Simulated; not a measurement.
# BaCa3F8: the cell at several levels of theory

Aim: relax BaCa3F8 built on the fluorite host prototype with PBE, r2SCAN and PBEsol and see how far the functionals disagree on the cell. This is a trial cell built on a prototype, not taken from a measured structure, and it needn't be the compound's ground state.

Program: an electronic-structure code. PAW datasets, plane waves, zero pressure. The structure was generated, not taken from experiment, and needn't be the ground state; spin polarisation is off.

### Step 1. The structure to begin with

It is orthorhombic, Cmmm (No. 65); conventional cell a = 8.008 Å, b = 11.325 Å, c = 4.004 Å, 15.13 Å³ an atom. Near Ca stand 8 F at 2.45 Å; near F stand 3 Ca at 2.45 Å and 1 Ba at 2.45 Å; near F stand 2 Ca at 2.45 Å and 2 Ba at 2.45 Å; near F stand 4 Ca at 2.45 Å.

Coordinates:

```cif
data_structure
_symmetry_space_group_name_H-M 'Cmmm'
_symmetry_Int_Tables_number 65
_cell_length_a 8.0083
_cell_length_b 11.3255
_cell_length_c 4.0042
_cell_angle_alpha 90.000
_cell_angle_beta 90.000
_cell_angle_gamma 90.000
_cell_volume 363.17
loop_
_atom_site_label
_atom_site_type_symbol
_atom_site_symmetry_multiplicity
_atom_site_Wyckoff_symbol
_atom_site_fract_x
_atom_site_fract_y
_atom_site_fract_z
_atom_site_occupancy
Ca1 Ca 4 e 0.25000 0.25000 0.00000 1
F1 F 8 q 0.25000 0.87500 0.50000 1
Ca2 Ca 2 c 0.50000 0.00000 0.50000 1
F2 F 4 i 0.50000 0.62500 0.00000 1
F3 F 4 i 0.50000 0.87500 0.00000 1
Ba1 Ba 2 d 0.00000 0.00000 0.50000 1
```

### Step 2. Relaxation with PBE

Contents of input.yaml:

```yaml
crystal:
  lattice:
    - [4.00415391, -5.66272877, 0.0]
    - [4.00415391, 5.66272877, 0.0]
    - [0.0, 0.0, 4.00415391]
  atoms:
    - { symbol: Ca, position: [0.0, 0.5, 0.0] }
    - { symbol: F, position: [0.375, 0.125, 0.5] }
    - { symbol: F, position: [0.125, 0.375, 0.5] }
    - { symbol: Ca, position: [0.5, 0.5, 0.5] }
    - { symbol: F, position: [0.875, 0.125, 0.0] }
    - { symbol: F, position: [0.625, 0.375, 0.0] }
    - { symbol: Ba, position: [0.0, 0.0, 0.5] }
    - { symbol: F, position: [0.375, 0.625, 0.0] }
    - { symbol: F, position: [0.125, 0.875, 0.0] }
    - { symbol: Ca, position: [0.5, 0.0, 0.0] }
    - { symbol: F, position: [0.875, 0.625, 0.5] }
    - { symbol: F, position: [0.625, 0.875, 0.5] }
kpoints:
  mp_grid: { grid: [4, 4, 6] }
hamiltonian:
  xc: pbe
scf:
  occupations: { method: fermi_dirac, width: 0.02 }
relax:
  f_tol: 0.005
  cell: {}
output:
  write_density: true
  write_potential: true
  elf: true
  volumetric_format: npy
```

What it wrote:

```text
Engine: dft, x86_64-unknown-linux-gnu
Pseudopotentials: kind: paw
Pseudopotential: Ca, paw, valence charge 10, recommended cutoff 420 eV (normal), Ca.paw
Pseudopotential: F, paw, valence charge 7, recommended cutoff 420 eV (normal), F.paw
Pseudopotential: Ba, paw, valence charge 10, recommended cutoff 420 eV (normal), Ba.paw
Functional definition: PBE
  parameter kappa = 0.804
  parameter beta = 0.06672455060314922
  exchange = pbe_x(kappa = kappa, mu = beta*pi^2/3)
  correlation = pbe_c(beta = beta)
Crystal: 12 atoms, lattice volume = 181.584 Å³
Basis set: ecut = 420 eV, 3559 PW (Γ), exchange–correlation on 96×96×54 points (8 copies of the dense FFT grid, shifted against one another)
Bands: 60, of which v1, the nominal top of the filled ones, is band 48 counted from 1 (47 counted from 0)
Symmetry: 8 space group operations
Space group: Cmmm (ITA 65), of the structure as read, at distance tolerance 5.7e-5 Å
k-points: 28 of 96
Non-local potential: Ca, projectors of the file, l = 0: 3, l = 1: 2, l = 2: 2
Non-local potential: F, projectors of the file, l = 0: 2, l = 1: 2, l = 2: 1
Non-local potential: Ba, projectors of the file, l = 0: 3, l = 1: 2, l = 2: 2, l = 3: 2
PAW form: soft (Blöchl's): semilocal exchange-correlation on the pseudo side does not see the compensation charge
PAW one-centre angular grid: Ca, 110 points (default); XC on 64 Gauss nodes
PAW one-centre angular grid: F, 110 points (default); XC on 64 Gauss nodes
PAW one-centre angular grid: Ba, 194 points (default); XC on 64 Gauss nodes
Initial density: superposition of atomic densities (neutral atoms: chi_scale 0, normalization atom), corrected by the library's trained network
Initial wavefunctions: pseudopotential atomic-orbital guess
Functional: x = pbe(κ = 0.804, μ = 0.2195149727645171), c = pbe(β = 0.06672455060314922)
SCF iter   1: F=—  HF=-17890.517144 eV  |F-HF|=—  |Δ(HF+E_count)|=         —  Δρ=9.66e-4  dr2=3.05e-3  ethr=1.77e-3  ⟨swp⟩=11.0  Hψ=8940  notcnv=0
preconditioner: auto → Resta (q_TF=auto, 2.453 Å⁻¹)  ε∞=3.3  [insulator: Δε(μ)=6.599 eV  Ē_g=17.342 eV  σ=0.020 eV  W_gap=1.00  n_scr=48 (ndim 8)  ℏωp=26.1 eV  f_vac=0.121  D(μ)=0.00/eV (n_scr^D=0)  ε∞_Penn≈3.3]
SCF iter   2: F=—  HF=-17890.518704 eV  |F-HF|=—  |Δ(HF+E_count)|=   1.56e-3  Δρ=5.52e-4  dr2=1.00e-3  ethr=3.18e-6  ⟨swp⟩=2.4  Hψ=3293  notcnv=0  defer=149
SCF iter   3: F=—  HF=-17890.519169 eV  |F-HF|=—  |Δ(HF+E_count)|=   4.65e-4  Δρ=3.59e-4  dr2=3.32e-4  ethr=1.04e-6  ⟨swp⟩=2.0  Hψ=2565  notcnv=0  defer=149
SCF iter   4: F=—  HF=-17890.518958 eV  |F-HF|=—  |Δ(HF+E_count)|=   2.12e-4  Δρ=8.75e-5  dr2=1.64e-5  ethr=3.45e-7  ⟨swp⟩=2.0  Hψ=2243  notcnv=0  defer=149
SCF iter   5: F=—  HF=-17890.517449 eV  |F-HF|=—  |Δ(HF+E_count)|=   1.51e-3  Δρ=4.11e-5  dr2=2.18e-6  ethr=1.71e-8  ⟨swp⟩=2.0  Hψ=3024  notcnv=0  defer=224
SCF iter   6: F=—  HF=-17890.517453 eV  |F-HF|=—  |Δ(HF+E_count)|=   3.83e-6  Δρ=1.75e-5  dr2=3.71e-7  ethr=2.28e-9  ⟨swp⟩=2.0  Hψ=2222  notcnv=0  defer=224
SCF iter   7: F=-17890.517453 eV  HF=-17890.517453 eV  |F-HF|=5.41e-9  |Δ(HF+E_count)|=   6.89e-8  Δρ=7.17e-6  dr2=5.97e-8  ethr=1.04e-10  ⟨swp⟩=9.0  Hψ=11433  notcnv=0
SCF 1 converged in 7 iterations: F = -17890.517453 eV  dr2 = 5.97e-8
  Residual-converged pass: ⟨swp⟩=1.0  Hψ=1792  notcnv=0  max |occ|·‖R‖ = 7.1e-9 eV (tolerance 1.0e-8 eV)  dr2=5.97e-8  dr2_onsite=5.18e-9  max |Δocc| = 0.0e0
relax step   1: F+E_penalty+E_count = -17890.51745321 eV  Δ(F+E_penalty+E_count) = +0.000e0 eV  max|allowed force component| = 1.728e0 eV/Å  Δτ_max = 0.0000 Å  P = +3.951 GPa  Ω = 181.584 Å³  (7 SCF iters, dr2 threshold 1.00e-7 eV, accepted)
[... from here on, the SCF cycles and remarks between the steps are left out ...]
relax step   2: F+E_penalty+E_count = -17891.25131370 eV  Δ(F+E_penalty+E_count) = -7.339e-1 eV  max|allowed force component| = 2.835e-1 eV/Å  Δτ_max = 0.1948 Å  P = -1.403 GPa  Ω = 188.793 Å³  energy of the carried Pulay correction = -2.270e-2 eV  (7 SCF iters, dr2 threshold 1.20e-6 eV, accepted)
relax step   3: F+E_penalty+E_count = -17891.30125553 eV  Δ(F+E_penalty+E_count) = -4.994e-2 eV  max|allowed force component| = 7.982e-2 eV/Å  Δτ_max = 0.0427 Å  P = -0.163 GPa  Ω = 185.800 Å³  energy of the carried Pulay correction = -1.339e-2 eV  (6 SCF iters, dr2 threshold 1.20e-6 eV, accepted)
relax step   4: F+E_penalty+E_count = -17891.30568207 eV  Δ(F+E_penalty+E_count) = -4.427e-3 eV  max|allowed force component| = 3.359e-2 eV/Å  Δτ_max = 0.0100 Å  P = +0.056 GPa  Ω = 185.315 Å³  energy of the carried Pulay correction = -1.186e-2 eV  (5 SCF iters, dr2 threshold 3.98e-7 eV, accepted)
relax step   5: F+E_penalty+E_count = -17891.30593745 eV  Δ(F+E_penalty+E_count) = -2.554e-4 eV  max|allowed force component| = 1.646e-3 eV/Å  Δτ_max = 0.0084 Å  P = +0.010 GPa  Ω = 185.424 Å³  energy of the carried Pulay correction = -1.221e-2 eV  (6 SCF iters, dr2 threshold 7.05e-8 eV, accepted)
relax step   6: F+E_penalty+E_count = -17891.32082187 eV  Δ(F+E_penalty+E_count) = -1.488e-2 eV  max|allowed force component| = 1.634e-3 eV/Å  Δτ_max = 0.0000 Å  P = +0.175 GPa  Ω = 185.424 Å³  stress off target by 2.45e-1 GPa  SCF on the basis re-selected at this cell (its energy is not comparable with the rows above)  (7 SCF iters)
relax step   7: F+E_penalty+E_count = -17891.31985333 eV  Δ(F+E_penalty+E_count) = +9.685e-4 eV  max|allowed force component| = 4.488e-4 eV/Å  Δτ_max = 0.0009 Å  P = +0.016 GPa  Ω = 185.823 Å³  energy of the carried Pulay correction = -1.260e-3 eV  (5 SCF iters, dr2 threshold 1.50e-7 eV, accepted)
relax step   8: F+E_penalty+E_count = -17891.32099416 eV  Δ(F+E_penalty+E_count) = -1.141e-3 eV  max|allowed force component| = 4.445e-4 eV/Å  Δτ_max = 0.0000 Å  P = +0.023 GPa  Ω = 185.823 Å³  stress off target by 3.46e-2 GPa  SCF on the basis re-selected at this cell (its energy is not comparable with the rows above)  (7 SCF iters)
basis re-selected at this cell: Δ(F+E_penalty+E_count) = -1.141e-3 eV, ΔP = +0.007 GPa vs the last step (what re-selecting the basis moved, of the pressure what is left beyond the Pulay correction that the steps carried, after the strain that the cell walked since its last selection, with what the two solves' SCF thresholds leave and, on support functions, any second-order correction that the steps lacked; it is no measure of the basis error at this ecutwfc). This SCF's stress stands 3.46e-2 GPa from its target on what of the cell is left free (relax.cell.stress_tol is 5.00e-2 GPa) and its largest allowed force component is 4.45e-4 eV/Å (relax.f_tol is 5.00e-3 eV/Å): within both
SCF converged after 7 iterations
Free energy (F): -17891.320994 eV
Harris-Foulkes:  -17891.320994 eV  (|F-HF|=6.55e-11)
Internal energy: -17891.320994 eV  (E = F + TS)
E sigma→0 (E₀):  -17891.320994 eV
Fermi energy:    6.617028 eV
--- Per-component energies (eV) ---
  E_band       = -682.746926
  E_kinetic    = 2661.494979
  E_local      = -7124.396746  (includes V_loc(G=0)·N_el)
  E_nonlocal   = 833.404869
  E_hartree    = 2590.896134
  E_xc         = -1226.278445
  E_vxc        = -1477.657461  (∫ρ·V_xc dr)
  E_paw        = -9404.692303  (= ΣΔE_a)
  E_vpaw       = -757.401428  (= ΣTr[D̂ρ^β])
  E_aug_tail   = 0.016464  (compensation charges beyond the density's cutoff)
  E_ewald      = -6221.765946
  E_smearing   = -0.000000  (= −TS)
  E_closure    = -0.000000  (closes the sum)
  Σ components = -17891.320994   (vs F -17891.320994, Δ=0.00e0)
--- Forces (eV/Å), atoms counted from 1 ---
  atom   1  Ca     0.00000000     0.00000000     0.00000000
  atom   2  F     -0.00009810    -0.00008629     0.00000000
  atom   3  F     -0.00009810     0.00008629     0.00000000
  atom   4  Ca    -0.00000000     0.00000000     0.00000000
  atom   5  F      0.00000000    -0.00036881     0.00000000
  atom   6  F      0.00000000     0.00044454     0.00000000
  atom   7  Ba     0.00000000     0.00000000     0.00000000
  atom   8  F      0.00000000    -0.00044454     0.00000000
  atom   9  F      0.00000000     0.00036881     0.00000000
  atom  10  Ca     0.00000000     0.00000000     0.00000000
  atom  11  F      0.00009810    -0.00008629     0.00000000
  atom  12  F      0.00009810     0.00008629     0.00000000
  max |Σ_I F_I| component: 0.00e0 eV/Å
--- Stress (GPa, compression-positive) ---
        0.022902       0.000000       0.000000
        0.000000       0.034578       0.000000
        0.000000       0.000000       0.011632
  P = ⅓ Tr σ = 0.0230 GPa (0.230 kbar)
--- Band table (eV; the first three rows and the last of 28) ---
  k-point 0: bands = ["-33.3190", "-33.3122", "-33.0206", "-19.8627", "-17.1508", "-16.6388", "-16.6113", "-16.5902", "-16.3798", "-16.3534", "-15.7757", "-15.7386", "-14.3349", "-14.2995", "-14.2913", "-14.2121", "-14.1563", "-13.9898", "-13.9550", "-13.8339", "-13.5800", "-5.0322", "-4.9727", "-4.7935", "0.8081", "0.9925", "1.1377", "1.1399", "1.5969", "1.6766", "1.7012", "1.7185", "1.7825", "1.8142", "1.9335", "1.9453", "2.0865", "2.2677", "2.2968", "2.3695", "2.4855", "2.7223", "2.8874", "2.9341", "2.9684", "3.0641", "3.1295", "3.3458", "9.8619", "10.8732", "11.8788", "11.9502", "12.0324", "12.0357", "12.1862", "12.3113", "12.3152", "12.4833", "12.7279", "12.9329"]
[... 3 lines left out ...]
--- Relaxed structure (6 steps of the walk, 6 accepted, 2 SCFs on fresh bases) ---
  F+E_penalty+E_count = -17891.32099416 eV   max|allowed force component| = 4.445e-4 eV/Å   (the final SCF, on the basis selected at the relaxed cell)
  cell:  # Å, volume = 185.8229 Å³
    - [4.024313989120335, -5.747332218859747, 0.0]
    - [4.024313989120335, 5.747332218859747, 0.0]
    - [0.0, 0.0, 4.017085412110798]
  atoms:
    - { symbol: Ca, position: [2.7755575615628914e-17, 0.4999999999999999, 0.0] }
    - { symbol: F, position: [0.39699293851150497, 0.13459817952119554, 0.4999999999999999] }
    - { symbol: F, position: [0.13459817952119554, 0.39699293851150497, 0.4999999999999999] }
    - { symbol: Ca, position: [0.49999999999999994, 0.49999999999999994, 0.4999999999999999] }
    - { symbol: F, position: [0.8563449807747531, 0.14365501922524682, 0.0] }
    - { symbol: F, position: [0.6199680663043905, 0.3800319336956094, 0.0] }
    - { symbol: Ba, position: [4.3141672215374553e-19, 7.401940762436286e-20, 0.4999999999999999] }
    - { symbol: F, position: [0.3800319336956094, 0.6199680663043905, 0.0] }
    - { symbol: F, position: [0.14365501922524682, 0.8563449807747531, 0.0] }
    - { symbol: Ca, position: [0.4999999999999999, 2.7755575615628914e-17, 0.0] }
    - { symbol: F, position: [0.8654018204788042, 0.6030070614884947, 0.4999999999999999] }
    - { symbol: F, position: [0.6030070614884947, 0.8654018204788042, 0.4999999999999999] }
```

It took 8.9 s on 1 × NVIDIA H100 80GB HBM3 with 2 threads of AMD EPYC 7R13 (Zen 3), shared host; peak host memory 1.2 GiB.

The steps:

| step | energy change (meV/atom) | largest force (eV/Å) | pressure (GPa) | volume (Å³/atom) |
| --- | --- | --- | --- | --- |
| 1 | 0.0 | 1.7282 | 3.95 | 15.132 |
| 2 | -61.2 | 0.2835 | -1.40 | 15.733 |
| 3 | -65.3 | 0.0798 | -0.16 | 15.483 |
| 4 | -65.7 | 0.0336 | 0.06 | 15.443 |
| 5 | -65.7 | 0.0016 | 0.01 | 15.452 |
| 6 | -66.9 | 0.0016 | 0.18 | 15.452 |
| 7 | -66.9 | 0.0004 | 0.02 | 15.485 |
| 8 | -67.0 | 0.0004 | 0.02 | 15.485 |

Steps 6, 8 solve the same cell on a plane-wave basis chosen anew, so the energy can jump there without a move.

The table lists every geometry solved, with passes on a fresh basis, whose energies don't compare exactly with the rows above.

|  | before | after | change |
| --- | --- | --- | --- |
| a (Å) | 8.008 | 8.049 | +0.50 % |
| b (Å) | 11.325 | 11.495 | +1.49 % |
| c (Å) | 4.004 | 4.017 | +0.32 % |
| volume (Å³/atom) | 15.132 | 15.485 | +2.33 % |
| shortest distance (Å) | 2.452 | 2.354 | -3.98 % |
| space group | Cmmm | Cmmm | same |

Axes a, b and c in the maps are those of this run's conventional cell (a, b, c = 8.049, 11.495, 4.017 Å).

Density in a lattice plane of the grid's cell (edges 8.05 and 11.49 Å, at 0.500 of the third edge), which holds F and Ca and Ba.

Values in e/Å³, 12 rows by 8 columns:
```
0.89 0.23 2.44 0.27 0.42 0.27 2.44 0.23
0.02 0.11 5.06 0.30 0.01 0.30 5.06 0.11
0.01 0.02 0.09 0.02 0.01 0.02 0.09 0.02
0.01 0.30 5.06 0.11 0.02 0.11 5.06 0.30
0.42 0.27 2.44 0.23 0.89 0.23 2.44 0.27
6.91 0.36 0.06 0.77 0.18 0.77 0.06 0.36
0.42 0.27 2.44 0.23 0.89 0.23 2.44 0.27
0.01 0.30 5.06 0.11 0.02 0.11 5.06 0.30
0.01 0.02 0.09 0.02 0.01 0.02 0.09 0.02
0.02 0.11 5.06 0.30 0.01 0.30 5.06 0.11
0.89 0.23 2.44 0.27 0.42 0.27 2.44 0.23
0.18 0.77 0.06 0.36 6.91 0.36 0.06 0.77
```
Columns run along the first of these edges and rows up along the second, over one cell in 8 and 12 even steps from the bottom left corner. Atoms in the plane (fractional): F at (0.27, 0.87), F at (0.77, 0.37), F at (0.27, 0.13), F at (0.77, 0.63), Ca at (0.00, 0.50), Ca at (0.50, 0.00), Ba at (0.00, 0.00), Ba at (0.50, 0.50), F at (0.23, 0.37), F at (0.73, 0.87), F at (0.23, 0.63), F at (0.73, 0.13).

ELF in the same plane.

Ten even steps from '0' (0.00) to '9' (0.86):
```
7961650999056169
9618895010598816
0039797000797930
0015874000478510
0000000000000000
0047851000158740
0079793000397970
1059881696188950
9905616979616509
8940019505910049
9905616979616509
1059881696188950
0079793000397970
0047851000158740
0000000000000000
0015874000478510
0039797000797930
9618895010598816
7961650999056169
0591004989400195
```
Columns run along the first of these edges and rows up along the second, over one cell in 16 and 20 even steps from the bottom left corner. Atoms in the plane (fractional): F at (0.27, 0.87), F at (0.77, 0.37), F at (0.27, 0.13), F at (0.77, 0.63), Ca at (0.00, 0.50), Ca at (0.50, 0.00), Ba at (0.00, 0.00), Ba at (0.50, 0.50), F at (0.23, 0.37), F at (0.73, 0.87), F at (0.23, 0.63), F at (0.73, 0.13).

Both are smooth fields of the valence electrons: close to the nuclei they are not physical.

Maxima of ELF outside the ion cores: 0.82 in the shell around F, 0.6 Å from F.

(Part 1 of 3 ends here.)
